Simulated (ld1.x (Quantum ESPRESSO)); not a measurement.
# Pseudopotential generation for lutetium: ultrasoft, PBE

Task: generate the file, and judge it by its errors in other configurations, its logarithmic derivatives, its ghosts and its cutoff.

The numbers are computed with ld1.x (Quantum ESPRESSO) 7.5 (PBE, scalar-relativistic, spin-unpolarised reference atom).

### Step 1. The design

Typed settings, in words:

| Property | Result |
| --- | --- |
| element | lutetium (Lu, Z = 71) |
| type | ultrasoft |
| frozen core | [Kr] 4d10 5s2 |
| valence charge | 23 |
| reference configuration | 4f14 5p6 5d1 6s2 6p0 |
| partial waves | 6s (bound): rcut 2.80, rcutus 3.25 bohr; 6s channel at 0.35 Ry: rcut 2.80, rcutus 3.25 bohr; 5p (bound): rcut 1.90, rcutus 2.20 bohr; 6p (bound, empty): rcut 1.90, rcutus 2.20 bohr; 5d (bound): rcut 2.55, rcutus 3.25 bohr; 5d channel at 1.45 Ry: rcut 2.55, rcutus 3.25 bohr; 4f (bound): rcut 0.50, rcutus 0.55 bohr; 4f channel at 3.55 Ry: rcut 0.50, rcutus 0.55 bohr |
| local potential | all-electron potential smoothed inside 2.75 bohr (lloc = -1) |
| core correction | not asked for |
| augmentation charge | PSQ, inside the norm-conserving radii |

The outer shells as boxes (Hund's rule for the drawing; the calculation is spin-unpolarised):

```
[Kr] core
4d [↑↓][↑↓][↑↓][↑↓][↑↓]
5s [↑↓]
4f [↑↓][↑↓][↑↓][↑↓][↑↓][↑↓][↑↓]
5p [↑↓][↑↓][↑↓]
5d [↑ ][  ][  ][  ][  ]
6s [↑↓]
6p [  ][  ][  ]
```

The nodes and maxima of the atom's own shells, from an earlier all-electron run, set the scale for the radii.

All-electron outer shells of the reference configuration (PBE, scalar-relativistic, ld1.x):

```tsv
shell	level (eV)	outermost node (bohr)	outermost maximum (bohr)
4d	-191.92	0.23	0.48
5s	-61.06	0.57	1.04
5p	-31.66	0.61	1.19
4f	-9.62	–	0.47
6s	-4.66	1.41	3.08
5d	-1.75	0.68	1.84
6p	-1.34	1.73	4.26
```

### Step 2. Generation

Input file Lu.in:

```
 &input
   title='Lu', zed=71., rel=1, dft='PBE', iswitch=3,
   config='[Xe] 4f14 5d1 6s2 6p0',
   nld=4, rlderiv=3.55, eminld=-4.0, emaxld=5.0, deld=0.02
 /
 &inputp
   pseudotype=3, tm=.true., lloc=-1, rcloc=2.75,
   nlcc=.false.,
   which_augfun='PSQ', rmatch_augfun_nc=.true.,
   file_pseudopw='Lu.UPF', file_wfcaegen='ae.wfc', file_wfcncgen='nc.wfc', file_beta='beta', file_chi='chi', file_wfcusgen='us.wfc'
 /
8
6S  1  0   2.00   0.00  2.80  3.25  0.0
6S  1  0   0.00   0.35  2.80  3.25  0.0
5P  2  1   6.00   0.00  1.90  2.20  0.0
6P  3  1   0.00   0.00  1.90  2.20  0.0
5D  3  2   1.00   0.00  2.55  3.25  0.0
5D  3  2   0.00   1.45  2.55  3.25  0.0
4F  4  3  14.00   0.00  0.50  0.55  0.0
4F  4  3   0.00   3.55  0.50  0.55  0.0
 &test
   configts(1)='4f14 5p6 5d1 6s2 6p0'
 /
```

The run is started by

```bash
$ ld1.x < Lu.in > Lu.out
```

The output, Lu.out (without the banner and most projector matrices):

```text
     Program LD1 v.7.5
     --------------------------- All-electron run ----------------------------

     Lu
     scalar relativistic calculation

     atomic number is 71.00
     dft =PBE   lsd =0 sic =0 latt =0  beta=0.20 tr2=1.0E-14
     Exchange-correlation= PBE
                           (   1   4   3   4   0   0   0)
     mesh =1271 r(mesh) = 100.71756 a.u. xmin = -7.00 dx = 0.01250
     1 Ry =  13.60569312 eV, c = 137.03599908

     n l     nl                  e(Ry)          e(Ha)          e(eV)
     1 0     1S 1( 2.00)     -4648.5360     -2324.2680    -63246.5547
     2 0     2S 1( 2.00)      -791.2845      -395.6422    -10765.9736
     2 1     2P 1( 6.00)      -696.0548      -348.0274     -9470.3078
     3 0     3S 1( 2.00)      -179.3236       -89.6618     -2439.8215
     3 1     3P 1( 6.00)      -150.7516       -75.3758     -2051.0794
     4 0     4S 1( 2.00)       -35.6988       -17.8494      -485.7065
     4 1     4P 1( 6.00)       -26.3256       -13.1628      -358.1779
     3 2     3D 1(10.00)      -116.4756       -58.2378     -1584.7315
     5 0     5S 1( 2.00)        -4.4877        -2.2439       -61.0585
     5 1     5P 1( 6.00)        -2.3270        -1.1635       -31.6611
     4 2     4D 1(10.00)       -14.1055        -7.0527      -191.9148
     4 3     4F 1(14.00)        -0.7073        -0.3537        -9.6238
     5 2     5D 1( 1.00)        -0.1286        -0.0643        -1.7493
     6 0     6S 1( 2.00)        -0.3424        -0.1712        -4.6591
     6 1     6P 1( 0.00)        -0.0988        -0.0494        -1.3448

     final scf error:  8.3E-15 reached in  37 iterations

     Etot =  -29126.697660 Ry,  -14563.348830 Ha, -396288.910042 eV

     Ekin =   31830.985536 Ry,   15915.492768 Ha,  433082.621009 eV
     Encl =  -71781.075823 Ry,  -35890.537911 Ha, -976631.289685 eV
     Eh   =   11423.681959 Ry,    5711.840979 Ha,  155427.111063 eV
     Exc  =    -600.289331 Ry,    -300.144666 Ha,   -8167.352428 eV

     normalization and overlap integrals

     s(1S/1S) =  1.000000  <r> =   0.0193  <r2> =    0.0005  r(max) =   0.0121
     s(2S/2S) =  1.000000  <r> =   0.0818  <r2> =    0.0079  r(max) =   0.0689
     s(2P/2P) =  1.000000  <r> =   0.0729  <r2> =    0.0065  r(max) =   0.0564
     s(3S/3S) =  1.000000  <r> =   0.2126  <r2> =    0.0517  r(max) =   0.1969
     s(3P/3P) =  1.000000  <r> =   0.2123  <r2> =    0.0523  r(max) =   0.1920
     s(4S/4S) =  1.000000  <r> =   0.4779  <r2> =    0.2579  r(max) =   0.4437
     s(4P/4P) =  1.000000  <r> =   0.5078  <r2> =    0.2935  r(max) =   0.4664
     s(3D/3D) =  1.000000  <r> =   0.1925  <r2> =    0.0434  r(max) =   0.1572
     s(5S/5S) =  1.000000  <r> =   1.1711  <r2> =    1.5453  r(max) =   1.0380
     s(5P/5P) =  1.000000  <r> =   1.3946  <r2> =    2.2180  r(max) =   1.1910
     s(4D/4D) =  1.000000  <r> =   0.5475  <r2> =    0.3481  r(max) =   0.4782
     s(4F/4F) =  1.000000  <r> =   0.7246  <r2> =    0.7011  r(max) =   0.4664
     s(5D/5D) =  1.000000  <r> =   2.9304  <r2> =   11.0633  r(max) =   1.8447
     s(6S/6S) =  1.000000  <r> =   3.6444  <r2> =   15.1664  r(max) =   3.0797
     s(6P/6P) =  1.000000  <r> =   5.3952  <r2> =   33.9240  r(max) =   4.2623

     ------------------------ End of All-electron run ------------------------

     --------------------- Generating US pseudopotential ---------------------

      Generating local potential from pseudized AE potential:
      Matching radius rcloc =   2.7500

      Local pseudo, rcloc= 2.752 Estimated cut-off energy=     3.20 Ry
      Wfc-us  6S rcutus= 3.278  Estimated cut-off energy=     4.23 Ry
      Wfc-us  6S rcutus= 3.278  Estimated cut-off energy=     5.65 Ry
      Wfc-us  5P rcutus= 2.197  Estimated cut-off energy=    17.63 Ry
      Wfc-us  6P rcutus= 2.197  Estimated cut-off energy=    32.49 Ry
      Wfc-us  5D rcutus= 3.278  Estimated cut-off energy=    10.67 Ry
      Wfc-us  5D rcutus= 3.278  Estimated cut-off energy=     9.69 Ry
      Wfc-us  4F rcutus= 0.556  Estimated cut-off energy=   497.94 Ry
      Wfc-us  4F rcutus= 0.556  Estimated cut-off energy=   510.59 Ry

     Q pseudized with Bessel functions
     Expected ecutrho=    2270.7381 due to l1=  3   l2=  3

     ------------------- End of pseudopotential generation -------------------

     [... the all-electron block is printed once more ...]


     Computing logarithmic derivative in   3.55583
     Computing logarithmic derivative in   3.55583
     Computing the partial wave expansion
     R is outside the sphere for l=    0 j= 0.00
     R is outside the sphere for l=    0 j= 0.00
     R is outside the sphere for l=    1 j= 0.00
     R is outside the sphere for l=    1 j= 0.00
     R is outside the sphere for l=    2 j= 0.00
     R is outside the sphere for l=    2 j= 0.00
     R is outside the sphere for l=    3 j= 0.00
     R is outside the sphere for l=    3 j= 0.00

     ---------------------- Testing the pseudopotential ----------------------

     Lu
     scalar relativistic calculation

     atomic number is 71.00   valence charge is 23.00
     dft =PBE   lsd =0 sic =0 latt =0  beta=0.20 tr2=1.0E-14
     mesh =1271 r(mesh) = 100.71756 xmin = -7.00 dx = 0.01250

     n l     nl             e AE (Ry)        e PS (Ry)    De AE-PS (Ry)
     4 3     4F   1(14.00)       -0.70733       -0.70733        0.00000
     2 1     5P   1( 6.00)       -2.32704       -2.32704       -0.00000
     3 2     5D   1( 1.00)       -0.12857       -0.12857        0.00000
     1 0     6S   1( 2.00)       -0.34244       -0.34244        0.00000
     3 1     6P   1( 0.00)       -0.09884       -0.09884       -0.00000

     eps = 2.4E-15  iter =  6

     Etot =  -29126.697660 Ry,  -14563.348830 Ha, -396288.910042 eV
     Etotps =  -478.262058 Ry,    -239.131029 Ha,   -6507.086790 eV

     Ekin =     613.197344 Ry,     306.598672 Ha,    8342.974881 eV
     Encl =    -963.247583 Ry,    -481.623792 Ha,  -13105.651018 eV
     Ehrt =     467.216537 Ry,     233.608268 Ha,    6356.804819 eV
     Ecxc =     -44.487498 Ry,     -22.243749 Ha,    -605.283244 eV
     Epseu=    -550.940857 Ry,    -275.470428 Ha,   -7495.932228 eV

     ---------------------- End of pseudopotential test ----------------------
```

Run time: 3.1 s. Hardware: 1 thread of Neoverse-V1, shared host. (Generation and the later configuration tests together.)

Partial waves on a coarse radial grid (AE all-electron, PS pseudo):

```
r (bohr)   4f AE   4f PS    6s AE   6s PS
   0.163  0.4013  0.1311  -0.1113  0.0444
   0.325  1.0399  0.8785   0.1393  0.0885
   0.488  1.1908  1.1947   0.0842  0.1326
   0.650  1.0749  1.0749  -0.1226  0.1761
   0.813  0.8957  0.8957  -0.2487  0.2193
   0.975  0.7276  0.7276  -0.2610  0.2615
   1.138  0.5857  0.5857  -0.1936  0.3030
   1.300  0.4716  0.4716  -0.0855  0.3429
   1.463  0.3801  0.3801   0.0368  0.3815
   1.625  0.3079  0.3079   0.1551  0.4178
   1.788  0.2502  0.2502   0.2618  0.4519
   1.950  0.2046  0.2046   0.3519  0.4830
   2.113  0.1678  0.1678   0.4257  0.5110
   2.275  0.1386  0.1386   0.4830  0.5352
   2.438  0.1148  0.1148   0.5262  0.5555
   2.600  0.0956  0.0956   0.5565  0.5712
   2.763  0.0799  0.0799   0.5761  0.5822
   2.925  0.0672  0.0672   0.5864  0.5883
   3.088  0.0566  0.0566   0.5889  0.5892
   3.250  0.0478  0.0478   0.5849  0.5849
   3.413  0.0405  0.0405   0.5755  0.5755
   3.575  0.0344  0.0344   0.5618  0.5618
   3.738  0.0293  0.0293   0.5445  0.5445
   3.900  0.0249  0.0249   0.5246  0.5246
   4.063  0.0213  0.0213   0.5027  0.5027
   4.225  0.0182  0.0182   0.4795  0.4795
```

[end of part 1 of 2]
